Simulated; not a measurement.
# CH12O4Si4: molecular dynamics, part 3 of 3

Purpose: to follow the molecule's vibrations and see whether its bonds hold. The start is relaxed first. Runs: 78 steps of 0.5 fs under a Nosé-Hoover thermostat, set from 1000 K to 10 K by a schedule; 87 steps of 0.5 fs at constant energy, with velocities drawn for 1000 K; 100 steps of 0.5 fs at constant energy, with velocities drawn for 300 K. SMILES of the start: CO[Si](O[SiH3])(O[SiH3])O[SiH3].

RKS PBE/STO-3G. The steps go on from the part before.

## (14) Frames and traces

The trajectory, every 4 steps (energies from step 0):

| time (fs) | T (K) | potential energy change (meV/atom) | total energy change (meV/atom) |
| --- | --- | --- | --- |
| 0.0 | 300 | 0.0 | 0.00 |
| 2.0 | 323 | -2.8 | -0.02 |
| 4.0 | 323 | -2.7 | 0.00 |
| 6.0 | 328 | -3.3 | -0.04 |
| 8.0 | 278 | 2.7 | 0.04 |
| 10.0 | 306 | -0.7 | -0.01 |
| 12.0 | 323 | -2.8 | -0.06 |
| 14.0 | 269 | 3.7 | 0.08 |
| 16.0 | 341 | -4.8 | -0.06 |
| 18.0 | 341 | -4.8 | 0.01 |
| 20.0 | 356 | -6.5 | 0.02 |
| 22.0 | 406 | -12.5 | -0.06 |
| 24.0 | 374 | -8.7 | 0.03 |
| 26.0 | 381 | -9.5 | -0.02 |
| 28.0 | 371 | -8.3 | 0.01 |
| 30.0 | 389 | -10.4 | 0.02 |
| 32.0 | 434 | -15.7 | -0.06 |
| 34.0 | 404 | -12.1 | 0.06 |
| 36.0 | 453 | -18.0 | -0.05 |
| 38.0 | 434 | -15.7 | -0.02 |
| 40.0 | 402 | -11.9 | 0.06 |
| 42.0 | 449 | -17.5 | -0.09 |
| 44.0 | 380 | -9.3 | 0.05 |
| 46.0 | 389 | -10.4 | -0.01 |
| 48.0 | 409 | -12.8 | -0.03 |
| 50.0 | 408 | -12.5 | 0.04 |

time (fs), T (K) and a bar:
```
      0.0        300 #####
      2.0        323 ########
      4.5        328 #########
      6.5        319 ########
      8.5        271 
     11.0        336 ##########
     13.0        284 ##
     15.0        298 ####
     17.5        351 #############
     19.5        339 ###########
     21.5        405 #####################
     24.0        374 ################
     26.0        381 #################
     28.5        367 ###############
     30.5        406 #####################
     32.5        428 ########################
     35.0        420 #######################
     37.0        463 ##############################
     39.0        398 ####################
     41.5        447 ###########################
     43.5        398 ####################
     45.5        376 ################
     48.0        409 ######################
     50.0        408 #####################
```

## (15) Snapshots as a file

Extended XYZ, with forces in eV/Å:

```xyz
21
time_fs=10.0 T=306 dE=-0.0152
Si   -0.353   -0.394   -0.281    0.374   -1.122   -0.549
O     0.211   -0.770    1.284   -1.158    0.511    1.734
C    -0.763   -0.364    2.387    0.778    1.727   -1.521
H    -1.844   -0.115    2.062    1.411   -0.234    0.324
H    -0.777   -1.156    3.106   -0.338   -1.670    1.070
H    -0.313    0.505    2.974   -0.604   -0.242   -0.728
O     1.181   -0.792   -1.056   -1.212    0.604   -0.173
Si    2.571   -1.033   -0.076    1.052   -0.798    1.384
H     2.641   -2.268    0.791   -0.492    0.660   -0.704
H     3.666   -1.292   -1.052   -0.575    0.434    0.264
H     3.018    0.020    0.901   -0.423   -0.233   -0.898
O    -1.040    1.120   -0.327   -0.892    1.231   -0.764
Si   -2.544    1.819   -1.006    2.734   -0.916    1.280
H    -3.153    2.358    0.198   -0.490   -0.029   -0.046
H    -2.160    2.938   -1.848    0.035    0.064   -0.202
H    -3.341    0.883   -1.750   -0.521   -0.350   -0.213
O    -1.579   -1.457   -0.767    0.732    2.043   -1.244
Si   -1.971   -2.911   -0.133   -0.251   -1.534    1.702
H    -0.930   -3.574    0.659    0.071    0.123   -0.030
H    -3.091   -2.681    0.809    0.092   -0.283   -0.387
H    -2.308   -3.863   -1.171   -0.322    0.013   -0.296
21
time_fs=20.0 T=356 dE=-0.1367
Si   -0.357   -0.421   -0.303    0.131    0.767    1.959
O     0.149   -0.726    1.335    0.732   -0.453   -0.529
C    -0.727   -0.309    2.398   -1.711    3.093   -1.650
H    -1.779   -0.002    2.002    1.129   -0.371    0.587
H    -0.902   -1.101    3.103    0.079   -1.157    1.384
H    -0.350    0.651    2.911   -0.172   -1.106   -0.087
O     1.095   -0.752   -1.063    1.939   -0.071   -0.046
Si    2.568   -1.062   -0.076   -0.348    1.811   -1.483
H     2.401   -2.253    0.700    0.071   -0.572    0.512
H     3.669   -1.261   -1.077   -0.928   -0.122    0.454
H     3.106    0.111    0.706   -0.733   -0.809   -0.238
O    -1.044    1.115   -0.271   -0.655    0.973   -0.553
Si   -2.502    1.796   -0.978    1.542   -0.897   -0.989
H    -3.287    2.418    0.046   -0.271    0.148    0.619
H    -2.206    2.825   -1.996    0.339   -0.083    0.494
H    -3.313    0.879   -1.769   -0.141   -0.353    0.306
O    -1.542   -1.429   -0.823   -1.120   -0.851   -0.728
Si   -1.942   -2.925   -0.135   -0.763    0.195    0.837
H    -0.872   -3.643    0.516    0.404    0.135    0.539
H    -3.144   -2.796    0.758    0.870    0.069   -0.340
H    -2.332   -3.855   -1.134   -0.393   -0.348   -1.047
21
time_fs=30.0 T=389 dE=-0.2187
Si   -0.358   -0.429   -0.270   -0.899    1.371    0.820
O     0.123   -0.702    1.365    0.626   -0.383   -0.491
C    -0.748   -0.218    2.400   -0.802    2.689   -0.160
H    -1.806    0.112    2.042    1.388   -0.265    0.587
H    -0.864   -0.979    3.147   -0.510   -1.619    1.202
H    -0.274    0.650    3.014   -0.619   -0.614   -1.109
O     1.099   -0.710   -1.073    0.400    0.080   -0.068
Si    2.522   -1.073   -0.104   -1.747    1.139   -1.760
H     2.275   -2.212    0.686    0.127   -1.121    0.938
H     3.447   -1.374   -1.177    0.499   -0.027    0.125
H     2.865    0.100    0.655    0.520    0.245    0.430
O    -1.070    1.156   -0.243    2.328   -1.608    0.831
Si   -2.429    1.746   -0.960   -1.721   -0.106   -1.254
H    -3.340    2.383   -0.009    0.381    0.183    0.237
H    -1.981    2.771   -1.934   -0.397   -0.361    0.114
H    -3.322    0.694   -1.534    0.567    0.522   -0.185
O    -1.554   -1.431   -0.920   -0.366   -0.781    0.422
Si   -1.917   -2.962   -0.139   -0.104    1.659   -0.808
H    -0.763   -3.476    0.598   -0.032   -0.413   -0.226
H    -3.025   -2.823    0.810    0.108    0.022    0.018
H    -2.436   -3.663   -1.313    0.255   -0.614    0.337
21
time_fs=40.0 T=402 dE=-0.2493
Si   -0.385   -0.401   -0.213    0.068   -1.885   -1.704
O     0.129   -0.699    1.375   -0.938    0.063    1.713
C    -0.790   -0.127    2.452    0.671    2.653   -2.519
H    -1.830    0.287    2.122    1.502   -0.705    0.097
H    -0.963   -0.907    3.159   -0.159   -1.231    1.623
H    -0.229    0.780    2.900   -0.773   -1.253   -0.077
O     1.121   -0.661   -1.089   -2.735    0.616   -0.363
Si    2.432   -1.073   -0.154    0.849   -1.622    2.074
H     2.378   -2.228    0.802   -0.390    0.423   -0.690
H     3.446   -1.461   -1.075    0.646    0.058   -0.686
H     2.881   -0.025    0.703    0.417    0.900    0.259
O    -0.989    1.129   -0.179   -0.075    0.770   -0.214
Si   -2.390    1.693   -0.963   -0.155    0.078    0.573
H    -3.111    2.446    0.105    0.064   -0.456   -0.642
H    -1.956    2.647   -1.967   -0.100    0.122   -0.300
H    -3.179    0.602   -1.571   -0.002    0.409    0.169
O    -1.587   -1.472   -0.996    1.008    0.974    0.796
Si   -1.890   -2.956   -0.166    1.091   -1.065   -1.312
H    -0.708   -3.570    0.496   -0.344    0.256   -0.348
H    -2.848   -2.810    0.880   -0.838    0.118    0.538
H    -2.362   -3.906   -1.250    0.195    0.778    1.015
21
time_fs=50.0 T=408 dE=-0.2633
Si   -0.413   -0.429   -0.201    0.402   -1.661    0.181
O     0.096   -0.697    1.461    0.352   -0.686   -0.521
C    -0.765   -0.062    2.446   -0.601    3.078   -1.054
H    -1.748    0.338    1.969    1.240   -0.269    0.953
H    -1.024   -0.711    3.253   -0.599   -1.817    1.261
H    -0.254    0.818    3.013   -0.472   -0.750   -1.179
O     1.017   -0.585   -1.118    0.424   -0.320    0.472
Si    2.385   -1.086   -0.165    0.595   -0.447    0.933
H     2.183   -2.322    0.732    0.114    1.278   -0.972
H     3.485   -1.374   -1.085   -0.375   -0.247   -0.267
H     3.003    0.019    0.612   -0.608   -0.344    0.021
O    -0.904    1.139   -0.124   -1.436    1.374   -1.010
Si   -2.346    1.646   -0.968    0.516    0.435    0.944
H    -3.056    2.415    0.066   -0.119   -0.177   -0.347
H    -2.062    2.505   -2.084    0.437    0.509   -0.257
H    -3.162    0.632   -1.575   -0.385   -0.646    0.165
O    -1.569   -1.466   -1.029    0.377    0.516    0.399
Si   -1.851   -2.951   -0.198    0.174   -1.169    0.120
H    -0.629   -3.600    0.297   -0.040    0.389    0.233
H    -2.811   -2.769    0.881    0.037    0.130    0.276
H    -2.412   -4.057   -0.998   -0.036    0.822   -0.349
```

Reading of run 3. The temperature starts at 300 K and averages 407 K in the second half, where it ranges from 367 to 463 K; the start was no minimum (force components up to 2.4 eV/Å), and the potential energy that it sheds (13 meV/atom) turns into motion, which in so few atoms is no thermal temperature. The total energy strays from its start by at most 0.10 meV/atom, 0.2 % of the mean kinetic energy, so a step of 0.5 fs is short enough over this time. The bonding pattern survives the run.

## (16) Results

What follows sums up all 3 parts.

| quantity | value |
| --- | --- |
| relaxation of the start | 36 moves, 1.771 eV lower |
| run 1: length | 78 steps of 0.5 fs |
| run 1: temperature, first and last step | 1000 and 389 K |
| run 1: temperature, second half | mean 469 K, from 265 to 656 K |
| run 1: potential energy, second half | +62 meV/atom from this run's first step |
| run 1: largest change of the conserved energy | 0.33 meV/atom |
| run 1: bonds formed or broken | 0 |
| run 2: length | 87 steps of 0.5 fs |
| run 2: temperature, first and last step | 1000 and 521 K |
| run 2: temperature, second half | mean 458 K, from 347 to 633 K |
| run 2: potential energy, second half | +64 meV/atom from this run's first step |
| run 2: largest change of the total energy | 0.34 meV/atom |
| run 2: bonds formed or broken | 0 |
| run 3: length | 100 steps of 0.5 fs |
| run 3: temperature, first and last step | 300 and 408 K |
| run 3: temperature, second half | mean 407 K, from 367 to 463 K |
| run 3: potential energy, second half | -13 meV/atom from this run's first step |
| run 3: largest change of the total energy | 0.10 meV/atom |
| run 3: bonds formed or broken | 0 |

**Reading.** Mean temperatures of the second halves: 469 K, 458 K, 407 K. No bond formed or broke in any run. Averages from a run of 50 fs with 21 atoms are rough. The nuclei move classically, without zero-point motion, which matters most for hydrogen. The basis is very small, so the numbers are rough.

Wall time of the runs with 21 atoms in the input: PBE/STO-3G relaxation, 5.3 min; PBE/STO-3G dynamics (3 runs), 10 to 12 min each. They ran on one thread of Arm Neoverse V2. Launch command: `dft run input.yaml --threads 1 --pin off --max-ram 2048MiB --backend cpu --events-out ev --progress --plain --runs-dir out`. The times give a sense of scale, and aren't a controlled comparison. The hosts were shared with other jobs. The program was a development build.
